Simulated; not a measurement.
# Ga64CN62O defect cell: magnetic states, part 3 of 4


DFT PBE, scalar-relativistic, plane waves, PAW.

### Step 3. Relaxing the atoms

It takes the final geometry of step 2.

input.yaml reads:

```yaml
crystal:
  lattice:
    - [12.76, 0.0, 0.0]
    - [-6.38, 11.0504841524, 0.0]
    - [0.0, 0.0, 10.378]
  atoms:
    - { symbol: Ga, position: [0.0828980308, 0.1671234131, 0.0015404127] }
    - { symbol: Ga, position: [0.0829830587, 0.1670473102, 0.4977579078] }
    - { symbol: Ga, position: [0.0837973919, 0.4162899972, 0.0002021416] }
    - { symbol: Ga, position: [0.0832527557, 0.4169397029, 0.4999661468] }
    - { symbol: Ga, position: [0.0832413173, 0.6663085418, 0.00016242] }
    - { symbol: Ga, position: [0.0831786345, 0.6661931387, 0.5004974983] }
    - { symbol: Ga, position: [0.0833623801, 0.9167425631, 5.65319e-05] }
    - { symbol: Ga, position: [0.0828511404, 0.9155048017, 0.5006616581] }
    - { symbol: Ga, position: [0.3322048645, 0.166147749, -0.0078908648] }
    - { symbol: Ga, position: [0.3331425193, 0.1664403303, 0.5009549477] }
    - { symbol: Ga, position: [0.3316906722, 0.4167240848, -0.0001395194] }
    - { symbol: Ga, position: [0.3329804586, 0.4171951628, 0.5003385425] }
    - { symbol: Ga, position: [0.3331673073, 0.6665649309, -0.0001819607] }
    - { symbol: Ga, position: [0.3331708015, 0.6665730655, 0.500195754] }
    - { symbol: Ga, position: [0.3327906688, 0.9157901946, -0.0003097581] }
    - { symbol: Ga, position: [0.3328756851, 0.9160247682, 0.5007237947] }
    - { symbol: Ga, position: [0.5843173324, 0.167071929, -0.0002150587] }
    - { symbol: Ga, position: [0.5839430655, 0.1669409608, 0.5007308121] }
    - { symbol: Ga, position: [0.583967152, 0.4170139795, -0.0001008624] }
    - { symbol: Ga, position: [0.5836136346, 0.4167378362, 0.5003877708] }
    - { symbol: Ga, position: [0.5833748997, 0.6669264421, 0.0001804279] }
    - { symbol: Ga, position: [0.5833691147, 0.6668949355, 0.5002622424] }
    - { symbol: Ga, position: [0.5835542978, 0.916705124, 1.95581e-05] }
    - { symbol: Ga, position: [0.5835012782, 0.9166848369, 0.500157259] }
    - { symbol: Ga, position: [0.8340197836, 0.166205405, -1.74735e-05] }
    - { symbol: Ga, position: [0.833314411, 0.1666634557, 0.499748049] }
    - { symbol: Ga, position: [0.8338597619, 0.4166347218, 0.0002039996] }
    - { symbol: Ga, position: [0.83382805, 0.4166267497, 0.5000537815] }
    - { symbol: Ga, position: [0.8335086753, 0.6668609364, 3.89422e-05] }
    - { symbol: Ga, position: [0.8334037754, 0.6667415738, 0.499985377] }
    - { symbol: Ga, position: [0.833755903, 0.9177757911, 0.0002635732] }
    - { symbol: Ga, position: [0.833097174, 0.9166166649, 0.4998029024] }
    - { symbol: Ga, position: [0.1571081123, 0.0796032445, 0.2527633645] }
    - { symbol: Ga, position: [0.1659187003, 0.0829571048, 0.7482838069] }
    - { symbol: Ga, position: [0.1653233344, 0.3319045243, 0.2502144014] }
    - { symbol: Ga, position: [0.1664388579, 0.3333761624, 0.7483874716] }
    - { symbol: Ga, position: [0.1665268475, 0.5834561609, 0.2501464755] }
    - { symbol: Ga, position: [0.1665079346, 0.5830675878, 0.7503074359] }
    - { symbol: Ga, position: [0.1661456796, 0.8320389215, 0.2509650194] }
    - { symbol: Ga, position: [0.1663125134, 0.8329946378, 0.750385609] }
    - { symbol: Ga, position: [0.4202447178, 0.0801595632, 0.252292285] }
    - { symbol: Ga, position: [0.4168595764, 0.0831891662, 0.7501222196] }
    - { symbol: Ga, position: [0.4190552065, 0.3399771603, 0.2514678646] }
    - { symbol: Ga, position: [0.4167513716, 0.3338391182, 0.7501611635] }
    - { symbol: Ga, position: [0.4171310611, 0.5845383779, 0.2500924347] }
    - { symbol: Ga, position: [0.416787642, 0.5835276237, 0.750219872] }
    - { symbol: Ga, position: [0.4168616443, 0.8330141066, 0.2502819915] }
    - { symbol: Ga, position: [0.4168605092, 0.8332072179, 0.7501122652] }
    - { symbol: Ga, position: [0.6672224912, 0.0832985918, 0.2500631602] }
    - { symbol: Ga, position: [0.6670854585, 0.083309803, 0.7501908207] }
    - { symbol: Ga, position: [0.667597713, 0.3337404913, 0.2507370243] }
    - { symbol: Ga, position: [0.6669872967, 0.3335094601, 0.7500638844] }
    - { symbol: Ga, position: [0.6670915434, 0.5840737376, 0.2500687485] }
    - { symbol: Ga, position: [0.6667749978, 0.5836311609, 0.7500646904] }
    - { symbol: Ga, position: [0.6666179661, 0.8333492406, 0.2499822089] }
    - { symbol: Ga, position: [0.6669038407, 0.8334487242, 0.7502138069] }
    - { symbol: Ga, position: [0.9187196642, 0.084477059, 0.2492954798] }
    - { symbol: Ga, position: [0.9164380838, 0.0831978567, 0.7483887663] }
    - { symbol: Ga, position: [0.9174338054, 0.3329959797, 0.2492112936] }
    - { symbol: Ga, position: [0.9167542891, 0.3332444123, 0.7503364452] }
    - { symbol: Ga, position: [0.9168507404, 0.583192507, 0.2501191153] }
    - { symbol: Ga, position: [0.9166062767, 0.5832467194, 0.7501612019] }
    - { symbol: Ga, position: [0.9161616103, 0.8334997235, 0.2493006563] }
    - { symbol: Ga, position: [0.9162911394, 0.8332275423, 0.7504183583] }
    - { symbol: C, position: [0.0847115772, 0.1678448959, 0.187794028] }
    - { symbol: "N", position: [0.0834170884, 0.1665592242, 0.6867665593] }
    - { symbol: "N", position: [0.0839878227, 0.4189302167, 0.1883205013] }
    - { symbol: "N", position: [0.0829460867, 0.4170093599, 0.6880947452] }
    - { symbol: "N", position: [0.0833313191, 0.6666686336, 0.1884345425] }
    - { symbol: "N", position: [0.0832715754, 0.6665945174, 0.6887214584] }
    - { symbol: "N", position: [0.0845435037, 0.9150368171, 0.1885312231] }
    - { symbol: "N", position: [0.0828959959, 0.9159010614, 0.6885781247] }
    - { symbol: O, position: [0.3371863699, 0.1670873629, 0.1876394611] }
    - { symbol: "N", position: [0.3339919063, 0.1670227253, 0.688991226] }
    - { symbol: "N", position: [0.3347402458, 0.4185724502, 0.1881321068] }
    - { symbol: "N", position: [0.3341847447, 0.4170189789, 0.6883639699] }
    - { symbol: "N", position: [0.3333790472, 0.6672209659, 0.1883090536] }
    - { symbol: "N", position: [0.3333236856, 0.6667124096, 0.6885205675] }
    - { symbol: "N", position: [0.3329582833, 0.9170677755, 0.1883581435] }
    - { symbol: "N", position: [0.3333766821, 0.9168265106, 0.688899837] }
    - { symbol: "N", position: [0.5829544617, 0.1672449002, 0.1882813921] }
    - { symbol: "N", position: [0.5831555389, 0.1665820528, 0.6888834169] }
    - { symbol: "N", position: [0.5829977584, 0.415795412, 0.1884578099] }
    - { symbol: "N", position: [0.5831738191, 0.4165840853, 0.688709897] }
    - { symbol: "N", position: [0.5833589928, 0.6666245168, 0.1884625493] }
    - { symbol: "N", position: [0.5833554219, 0.6666783678, 0.688557202] }
    - { symbol: "N", position: [0.5828503507, 0.9166986296, 0.1884616339] }
    - { symbol: "N", position: [0.5833232917, 0.9166885656, 0.6884904684] }
    - { symbol: "N", position: [0.8315376327, 0.1663799839, 0.1881566305] }
    - { symbol: "N", position: [0.8329933979, 0.1670454311, 0.6879747054] }
    - { symbol: "N", position: [0.8332330349, 0.4166255366, 0.1885358668] }
    - { symbol: "N", position: [0.8332668876, 0.4166492805, 0.688465857] }
    - { symbol: "N", position: [0.8332760799, 0.6662628, 0.1884235493] }
    - { symbol: "N", position: [0.8332369136, 0.6665115949, 0.688460225] }
    - { symbol: "N", position: [0.8314826887, 0.915200184, 0.1883849732] }
    - { symbol: "N", position: [0.8329947342, 0.9159187572, 0.6880194838] }
    - { symbol: "N", position: [0.1678937796, 0.0821403133, 0.4400808012] }
    - { symbol: "N", position: [0.1670753594, 0.0825416192, 0.9363384643] }
    - { symbol: "N", position: [0.1675887898, 0.3351168504, 0.4404446682] }
    - { symbol: "N", position: [0.1671491721, 0.3343729255, 0.9350278564] }
    - { symbol: "N", position: [0.1668375652, 0.5837734067, 0.4385411162] }
    - { symbol: "N", position: [0.166728722, 0.5834948791, 0.9384254856] }
    - { symbol: "N", position: [0.1667493816, 0.8328580121, 0.4390193686] }
    - { symbol: "N", position: [0.1666188194, 0.8330973904, 0.9385930329] }
    - { symbol: "N", position: [0.4165332497, 0.0835995115, 0.4381273291] }
    - { symbol: "N", position: [0.4167853664, 0.083412247, 0.9399952238] }
    - { symbol: "N", position: [0.4162273316, 0.33249716, 0.4374930908] }
    - { symbol: "N", position: [0.4165183696, 0.3332617552, 0.9402030643] }
    - { symbol: "N", position: [0.4169699716, 0.5836879839, 0.4384559868] }
    - { symbol: "N", position: [0.4168533573, 0.5835212776, 0.9384520833] }
    - { symbol: "N", position: [0.4166169425, 0.8335524397, 0.4385860942] }
    - { symbol: "N", position: [0.4167159384, 0.8335011097, 0.9385034326] }
    - { symbol: "N", position: [0.6660629493, 0.0832798932, 0.4384079049] }
    - { symbol: "N", position: [0.6664809218, 0.0833266322, 0.9384479636] }
    - { symbol: "N", position: [0.6666057786, 0.3333033557, 0.4388543071] }
    - { symbol: "N", position: [0.6667470681, 0.3334446538, 0.9385171281] }
    - { symbol: "N", position: [0.6663939049, 0.583041161, 0.438442444] }
    - { symbol: "N", position: [0.6665594033, 0.5832301384, 0.9385512998] }
    - { symbol: "N", position: [0.6662179532, 0.8330555405, 0.4384071222] }
    - { symbol: "N", position: [0.666541816, 0.8332541968, 0.9384195799] }
    - { symbol: "N", position: [0.9150929392, 0.0824916155, 0.4398636929] }
    - { symbol: "N", position: [0.9157427796, 0.0828060008, 0.935075006] }
    - { symbol: "N", position: [0.9166133064, 0.3333516849, 0.4378898349] }
    - { symbol: "N", position: [0.9167320314, 0.3332767205, 0.9386055987] }
    - { symbol: "N", position: [0.9166084071, 0.583275708, 0.438541923] }
    - { symbol: "N", position: [0.9165764785, 0.5832757902, 0.9385234788] }
    - { symbol: "N", position: [0.9166252933, 0.8331613507, 0.4379206608] }
    - { symbol: "N", position: [0.9167132931, 0.833427888, 0.9388074536] }
scf:
  occupations: { method: fixed }
output:
  forces: true
  stress: false
  eigenvalues: true
  efg: {}
hamiltonian:
  xc: pbe
kpoints:
  mp_grid: { grid: [1, 1, 1] }
basis:
  ecutwfc: 450
relax:
  f_tol: 0.04
  max_steps: 40
```

Command:

```bash
$ dft run input.yaml --threads 8 --pin off --max-ram 24576MiB --backend cpu --events-out ev --progress --plain --runs-dir out
```

Standard output, shortened:

```text
Warning: RAYON_NUM_THREADS=8 ignored (pool sized by the plan → 8); use --threads N
[...]
Pseudopotentials: kind: paw
Pseudopotential: Ga, paw, valence charge 13, recommended cutoff 420 eV (normal), Ga.paw
Pseudopotential: C, paw, valence charge 4, recommended cutoff 420 eV (normal), C.paw
Pseudopotential: N, paw, valence charge 5, recommended cutoff 420 eV (normal), N.paw
Pseudopotential: O, paw, valence charge 6, recommended cutoff 420 eV (normal), O.paw
[...]
    - { symbol: N, position: [0.9157427796, 0.08280600080000002, 0.935075006] }
    - { symbol: N, position: [0.9166133064000002, 0.33335168490000006, 0.43788983490000005] }
    - { symbol: N, position: [0.9167320314, 0.33327672050000007, 0.9386055987] }
    - { symbol: N, position: [0.9166084071, 0.5832757080000001, 0.438541923] }
    - { symbol: N, position: [0.9165764785, 0.5832757902000001, 0.9385234788] }
    - { symbol: N, position: [0.9166252933000001, 0.8331613507000001, 0.4379206607999999] }
    - { symbol: N, position: [0.9167132931000002, 0.8334278880000001, 0.9388074536] }
```

Wall time 58 s (8 threads of Intel Xeon Platinum 8259CL at 2.50GHz (Skylake/Cascade Lake), shared host); peak memory 3.2 GiB.

Step by step:

| step | energy from step 1 (eV/cell) | largest force component (eV/Å) |
| --- | --- | --- |
| 1 | 0.0000 | 0.0025 |
| 2 | 0.0000 | 0.0026 |

Step 1 is the start.

### Step 4. Relaxing the atoms: total moment held at 1 μB, charge +1

It takes the final geometry of step 3.

input.yaml: that of step 3 with these lines changed.

```diff
@@ -134,2 +134,3 @@
     - { symbol: "N", position: [0.9167132931, 0.833427888, 0.9388074536] }
+total_charge: 1
 scf:
@@ -141,2 +142,3 @@
   efg: {}
+  charged_corrections: { epsilon: 10.0 }
 hamiltonian:
@@ -150 +152,5 @@
   max_steps: 40
+magnetization:
+  spin_polarized: true
+  initial_magnetization: 1
+  spin_locking: { lock_magnetization: hard }
```

Command:

```bash
$ dft run input.yaml --threads 8 --pin off --max-ram 24576MiB --backend cpu --events-out ev --progress --plain --runs-dir out
```

Standard output:

```text
Warning: RAYON_NUM_THREADS=8 ignored (pool sized by the plan → 8); use --threads N
[... 11 set-up lines as earlier in the session ...]
Crystal: 128 atoms, lattice volume = 1463.341 Å³
Basis set: ecut = 450 eV, 31751 PW (Γ), exchange–correlation on 180×180×144 points (8 copies of the dense FFT grid, shifted against one another)
Bands: 704, of which v1, the nominal top of the filled ones, is band 576 counted from 1 (575 counted from 0)
[... 2 set-up lines as earlier in the session ...]
Magnetic group: BNS 1.1 (UNI 1), of the structure as read, at distance tolerance 1.1e-4 Å
k-points: 1
[... 9 set-up lines as earlier in the session ...]
Initial density: superposition of atomic densities (chi_scale 0.1, normalization cell, long waves kept (reshape's long-wave potential 0.27 eV rms))
Starting moments: Σ|m| = 1 μB on 128 of 128 sites
[... 2 set-up lines as earlier in the session ...]
SCF iter   1: F=—  HF=-266852.548437 eV  |F-HF|=—  |Δ(HF+E_count)|=         —  Δρ=5.77e-2 (↑5.50e-2 ↓5.77e-2)  dr2=1.97e2  dr2_m=3.86e-1  M=1.000 μB ∫|m|=1.062 μB  β_m=0.30  ethr=3.10e-3  ⟨swp⟩=4.0  Hψ=4016  notcnv=0  defer=236
preconditioner: auto → Resta (q_TF=auto, 2.621 Å⁻¹)  ε∞=4.8  [insulator: Δε(μ)=0.064 eV  Ē_g=16.885 eV  n_scr=452 (ndim 8)  ℏωp=32.9 eV  f_vac=0.000  ε∞_Penn≈4.8]
spin=Collinear: Resta preconditioning applied to the charge; magnetization (m = ρ↑ − ρ↓) channel mixes plain (no charge-response kernel on spin).
SCF iter   2: F=—  HF=-266815.475186 eV  |F-HF|=—  |Δ(HF+E_count)|=    3.71e1  Δρ=3.13e-2 (↑3.11e-2 ↓3.13e-2)  dr2=5.38e1  dr2_m=3.64e-2  M=1.000 μB ∫|m|=1.065 μB  β_m=0.44  ethr=3.10e-3  ⟨swp⟩=2.5  Hψ=2784  notcnv=0  defer=246
SCF iter   3: F=—  HF=-266803.164887 eV  |F-HF|=—  |Δ(HF+E_count)|=    1.23e1  Δρ=1.40e-2 (↑1.37e-2 ↓1.40e-2)  dr2=8.59e0  dr2_m=2.16e-2  M=1.000 μB ∫|m|=1.276 μB  β_m=0.48  ethr=3.10e-3  ⟨swp⟩=2.5  Hψ=2339  notcnv=0  defer=247
SCF iter   4: F=—  HF=-266801.876523 eV  |F-HF|=—  |Δ(HF+E_count)|=    1.29e0  Δρ=6.40e-3 (↑6.20e-3 ↓6.40e-3)  dr2=1.75e0  dr2_m=9.15e-3  M=1.000 μB ∫|m|=1.178 μB  β_m=0.63  ethr=7.46e-4  ⟨swp⟩=2.5  Hψ=2776  notcnv=0  defer=253
SCF iter   5: F=—  HF=-266801.869794 eV  |F-HF|=—  |Δ(HF+E_count)|=   6.73e-3  Δρ=1.74e-3 (↑1.54e-3 ↓1.74e-3)  dr2=1.62e-1  dr2_m=1.05e-3  M=1.000 μB ∫|m|=1.180 μB  β_m=0.70  ethr=1.52e-4  ⟨swp⟩=2.5  Hψ=2319  notcnv=0  defer=253
SCF iter   6: F=—  HF=-266801.921804 eV  |F-HF|=—  |Δ(HF+E_count)|=   5.20e-2  Δρ=1.19e-3 (↑9.04e-4 ↓1.19e-3)  dr2=5.74e-2  dr2_m=1.25e-3  M=1.000 μB ∫|m|=1.180 μB  β_m=0.74  ethr=1.41e-5  ⟨swp⟩=2.5  Hψ=2319  notcnv=0  defer=253
[... 508 lines left out ...]
    - { symbol: N, position: [0.3340390060820277, 0.4168295006505885, 0.6879459389930577] }
    - { symbol: N, position: [0.33306824770683935, 0.6665414611730266, 0.18816756905891033] }
    - { symbol: N, position: [0.33324715091687473, 0.6664758077251365, 0.6884280929443216] }
    - { symbol: N, position: [0.33301720204000085, 0.9167804045118297, 0.18839429623496712] }
    - { symbol: N, position: [0.33338716036550997, 0.9166573618481909, 0.6889295322821152] }
    - { symbol: N, position: [0.5829001475689926, 0.16741037992329996, 0.18828074950148496] }
    - { symbol: N, position: [0.5831930588890233, 0.1666022435071689, 0.6889184699716263] }
    - { symbol: N, position: [0.583020592757475, 0.4162565062566467, 0.18833039627078754] }
    - { symbol: N, position: [0.5832533028152606, 0.4167676569625642, 0.6887164074619931] }
    - { symbol: N, position: [0.5834285014009826, 0.6668087217318047, 0.18829894001072317] }
    - { symbol: N, position: [0.5833837420236392, 0.6667738976881399, 0.6883853433655394] }
    - { symbol: N, position: [0.5828979812715123, 0.9166719115925588, 0.18850551153891026] }
    - { symbol: N, position: [0.5833193578046695, 0.9166043042716967, 0.6885361453084421] }
    - { symbol: N, position: [0.8313079242313399, 0.16668089054343418, 0.18826375812294635] }
    - { symbol: N, position: [0.8329365108683395, 0.16705642496178186, 0.6881845236004698] }
    - { symbol: N, position: [0.8331437192673166, 0.4171094431691609, 0.18839665158772229] }
    - { symbol: N, position: [0.8332357238725514, 0.4167943120198626, 0.6884561831317453] }
    - { symbol: N, position: [0.8336136619287486, 0.6672073663688665, 0.18842930450492748] }
    - { symbol: N, position: [0.833348828693899, 0.6667915498608185, 0.6884650889821672] }
    - { symbol: N, position: [0.8330255551427013, 0.9168480197031809, 0.18827347992733984] }
    - { symbol: N, position: [0.8331335802207395, 0.9161988898299088, 0.6881226434501982] }
    - { symbol: N, position: [0.16817990843750383, 0.0822905465498635, 0.4402045232279765] }
    - { symbol: N, position: [0.1671860073433768, 0.08274197291362104, 0.9365896118123942] }
    - { symbol: N, position: [0.16711713367551254, 0.3344484635563457, 0.4392841571534197] }
    - { symbol: N, position: [0.1671883427878913, 0.3345211522506048, 0.934846274725835] }
    - { symbol: N, position: [0.1666733315800501, 0.5832816457119921, 0.43824507268504015] }
    - { symbol: N, position: [0.16660515989040542, 0.5831843083305165, 0.9382782224532351] }
    - { symbol: N, position: [0.16673477913843476, 0.8326214908315493, 0.4388552933542528] }
    - { symbol: N, position: [0.1665687732330602, 0.8330393772719085, 0.9387075351321554] }
    - { symbol: N, position: [0.416403923066123, 0.08322939095700468, 0.43815598210162254] }
    - { symbol: N, position: [0.41671927473857656, 0.08305660668298487, 0.9401108093274897] }
    - { symbol: N, position: [0.416242373475443, 0.33226875567919834, 0.4374889852716052] }
    - { symbol: N, position: [0.41645116833558216, 0.3331221704945032, 0.940224058822226] }
    - { symbol: N, position: [0.4167007692477548, 0.5832009986898737, 0.4381036977653605] }
    - { symbol: N, position: [0.4168466253184273, 0.5832520246548079, 0.938398921881313] }
    - { symbol: N, position: [0.4164819075005599, 0.8330598181008729, 0.4385045933238887] }
    - { symbol: N, position: [0.4166738450310733, 0.8330610070200326, 0.9385873315707486] }
    - { symbol: N, position: [0.6659362164085322, 0.0830555325034921, 0.4384793161859802] }
    - { symbol: N, position: [0.6665091337635226, 0.08310859227002504, 0.9385555431710847] }
    - { symbol: N, position: [0.6664693219413803, 0.33318744991142185, 0.43879731320532833] }
    - { symbol: N, position: [0.6666660377931017, 0.3333288902464947, 0.9385481912431466] }
    - { symbol: N, position: [0.6664967809252792, 0.5831151794946356, 0.43838937958067437] }
    - { symbol: N, position: [0.66669421602868, 0.5833627183267001, 0.9385550559075801] }
    - { symbol: N, position: [0.6662791085406788, 0.83305635799105, 0.4382255853880883] }
    - { symbol: N, position: [0.6669159869144106, 0.8334389322867981, 0.9386111287399908] }
    - { symbol: N, position: [0.9150589995895317, 0.08279540200249909, 0.4397852282129746] }
    - { symbol: N, position: [0.9160997996438023, 0.08314331820319898, 0.9355296876806487] }
    - { symbol: N, position: [0.9162715160278971, 0.3332770222036046, 0.4378114822104195] }
    - { symbol: N, position: [0.916641292647317, 0.3331782966306198, 0.9386447998109864] }
    - { symbol: N, position: [0.9165443492333025, 0.5833288333805255, 0.4384510112833382] }
    - { symbol: N, position: [0.9165782056184428, 0.5833528372352319, 0.9385088476536995] }
    - { symbol: N, position: [0.9168329409000997, 0.8334689017451931, 0.4380685470184708] }
    - { symbol: N, position: [0.9169175939071554, 0.8336972632872782, 0.9388782659559431] }
```

Run time: 4.5 min. Hardware: 8 threads of Intel Xeon Platinum 8259CL at 2.50GHz (Skylake/Cascade Lake), shared host; peak memory 5.5 GiB.

The steps of the relaxation:

| step | E - E(step 1) (eV/cell) | largest force component (eV/Å) |
| --- | --- | --- |
| 1 | 0.0000 | 0.5763 |
| 2 | -0.0341 | 0.3925 |
| 3 | -0.0552 | 0.0336 |
| 4 | -0.0552 | 0.0336 |

Step 1 is the start.

(Continued in part 4 of 4.)
